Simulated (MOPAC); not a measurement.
**C2H5BCl2 (ethyldichloroborane): an attempt with MOPAC**

Aim: a geometry optimisation of C2H5BCl2 (ethyldichloroborane).

The results are computed with MOPAC 23.2.5.

4 further runs of the same task are left out: 1 that didn't finish, 3 set aside as unsound or not needed.

### 1 The system as given

The species is C2H5BCl2 (10 atoms), meant as a singlet with charge 0. SMILES: `CCB(Cl)Cl`. All atoms were displaced at random from a relaxed shape. The run starts from this shape.

Bond lengths: C1–C2 1.574 Å, C2–B3 1.593 Å, B3–Cl4 1.749 Å, B3–Cl5 1.723 Å, C1–H6 1.125 Å, C1–H7 1.128 Å, C1–H8 1.126 Å, C2–H9 1.202 Å, C2–H10 1.193 Å. Some angles: C1–C2–B3 128.5°, C2–B3–Cl4 110.9°, C2–B3–Cl5 123.4°, Cl4–B3–Cl5 123.5°, C1–C2–H9 106.2°, C1–C2–H10 107.0°, B3–C2–H9 118.3°, B3–C2–H10 98.1°, C2–C1–H6 106.3°, C2–C1–H7 104.1°.

### 2 The run

Input file job.mop:

```
PM6-DH2X BFGS C.I.=(3,1) MECI ITRY=89 CYCLES=2 EPS=78.4 MMOK RELSCF=0.01 CISDT AUX(PRECISION=6) THREADS=1

CCB(Cl)Cl
C     0.000000  0    0.000000  0    0.000000  0   0   0   0
C     1.573647  1    0.000000  0    0.000000  0   1   0   0
B     1.592881  1  128.533600  1    0.000000  0   2   1   0
Cl    1.748724  1  110.904890  1   -7.380480  1   3   2   1
Cl    1.722656  1  123.400940  1 -171.027650  1   3   2   1
H     1.124936  1  106.301910  1   63.066850  1   1   2   3
H     1.127797  1  106.300290  1  110.457940  1   1   6   2
H     1.125877  1  111.598030  1  117.588090  1   1   6   7
H     1.202409  1  106.196560  1  -86.544840  1   2   1   6
H     1.193326  1   89.753190  1  107.629140  1   2   9   1
```

Run with:

```console
$ mopac job.mop
```

job.out:

```text
MOPAC v23.2.5
PM6-DH2X CALCULATION RESULTS

 *  PM6-DH2X   - CORRECT DISPERSION, HALOGEN AND HYDROGEN BOND TERMS USING PM6-DH2X
 *  MMOK       - APPLY MM CORRECTION TO CONH BARRIER
 *  CISDT      - C.I. USES 1, 2 AND 3 ELECTRON EXCITATIONS
 *  C.I.=(N,M) - 1 DOUBLY FILLED LEVELS USED IN A C.I. INVOLVING 3 M.O.'S
 *  EPS=78.4   - USE COSMO IMPLICIT SOLVATION MODEL
 *  BFGS       - USE THE BFGS GEOMETRY OPTIMIZER
 *  THREADS=1  - MULTI-THREADING NOT USED
 *  CYCLES=    - DO A MAXIMUM OF 2 STEPS
 *  RELSCF     - DEFAULT SCF CRITERION MULTIPLIED BY 0.0100
 *              (DEFAULT SCF CRITERION = 0.00010)
 *  ITRY=      - DO A MAXIMUM OF    89 ITERATIONS FOR SCF
 *  AUX        - OUTPUT AUXILIARY INFORMATION
 *  MECI       - M.E.C.I. WORKING TO BE PRINTED
PM6-DH2X BFGS C.I.=(3,1) MECI ITRY=89 CYCLES=2 EPS=78.4 MMOK RELSCF=0.01 CISDT AUX(PRECISION=6) THREADS=1

 CCB(Cl)Cl
  ATOM    CHEMICAL      BOND LENGTH      BOND ANGLE     TWIST ANGLE
 NUMBER    SYMBOL       (ANGSTROMS)      (DEGREES)       (DEGREES)
   (I)                     NA:I           NB:NA:I       NC:NB:NA:I       NA    NB    NC
     1       C          0.00000000       0.0000000       0.0000000        0     0     0
     2       C          1.57364700  *    0.0000000       0.0000000        1     0     0
     3       B          1.59288100  *  128.5336000  *    0.0000000        2     1     0
     4      Cl          1.74872400  *  110.9048900  *   -7.3804800  *     3     2     1
     5      Cl          1.72265600  *  123.4009400  * -171.0276500  *     3     2     1
     6       H          1.12493600  *  106.3019100  *   63.0668500  *     1     2     3
     7       H          1.12779700  *  106.3002900  *  110.4579400  *     1     6     2
     8       H          1.12587700  *  111.5980300  *  117.5880900  *     1     6     7
     9       H          1.20240900  *  106.1965600  *  -86.5448400  *     2     1     6
    10       H          1.19332600  *   89.7531900  *  107.6291400  *     2     9     1

          CARTESIAN COORDINATES

    NO.       ATOM           X           Y           Z

     1         C          0.0000      0.0000      0.0000
     2         C          1.5736      0.0000      0.0000
     3         B          2.5660      1.2460      0.0000
     4        Cl          1.6874      2.7434     -0.2099
     5        Cl          4.2680      1.1029     -0.2243
     6         H         -0.3158      0.4891     -0.9626
     7         H         -0.2743      0.7185      0.8249
     8         H         -0.5554     -0.9632      0.1771
     9         H          1.9090     -0.9961     -0.5841
    10         H          1.9221     -0.4926      1.0295

           Empirical Formula: C2 H5 B Cl2  =    10 atoms

      MOLECULAR POINT GROUP   :   C1

      RHF CALCULATION, NO. OF DOUBLY OCCUPIED LEVELS = 15

          Geometry optimization using BFGS
  SCF CRITERION =    0.1000E-05
 CYCLE:     1 TIME:   0.148 TIME LEFT:  2.00D  GRAD.:    30.603 HEAT: -79.54889
 CYCLE:     2 TIME:   0.062 TIME LEFT:  2.00D  GRAD.:    20.711 HEAT: -82.33231
                    THERE IS NOT ENOUGH TIME FOR ANOTHER CYCLE
                              NOW GOING TO FINAL

          - - - - - - - TIME UP - - - - - - -

           - THE CALCULATION IS BEING DUMPED TO DISK
             RESTART IT USING THE KEYWORD "RESTART"

          CURRENT VALUE OF HEAT OF FORMATION =  -82.332307
 PM6-DH2X BFGS C.I.=(3,1) MECI ITRY=89 CYCLES=2 EPS=78.4 MMOK RELSCF=0.01 CISDT AUX(PRECISION=6) THREADS=1

 CCB(Cl)Cl
  C     0.00000000 +0    0.0000000 +0    0.0000000 +0     0     0     0
  C     1.51372817 +1    0.0000000 +0    0.0000000 +0     1     0     0
  B     1.53830749 +1  117.1204060 +1    0.0000000 +0     2     1     0
 Cl     1.77784487 +1  120.2674953 +1    1.6080113 +1     3     2     1
 Cl     1.74318746 +1  124.3146214 +1 -179.9715576 +1     3     2     1
  H     1.09687737 +1  110.3074386 +1   53.8899658 +1     1     2     3
  H     1.09988179 +1  104.8495631 +1  118.0780528 +1     1     6     2
  H     1.08638353 +1  110.8749803 +1  119.6746837 +1     1     6     7
  H     1.09944822 +1  112.1701575 +1  -77.2588950 +1     2     1     6
  H     1.12347554 +1   99.6396433 +1  110.3115327 +1     2     9     1

 *                    *
 * JOB ENDED NORMALLY *
 *                    *

 TOTAL JOB TIME:             0.29 SECONDS

 == MOPAC DONE ==
```

Wall time 0.32 s (1 thread of Intel Xeon Platinum 8259CL at 2.50GHz (Skylake/Cascade Lake), shared host).

### 3 Reading the log

No converged result was reached.

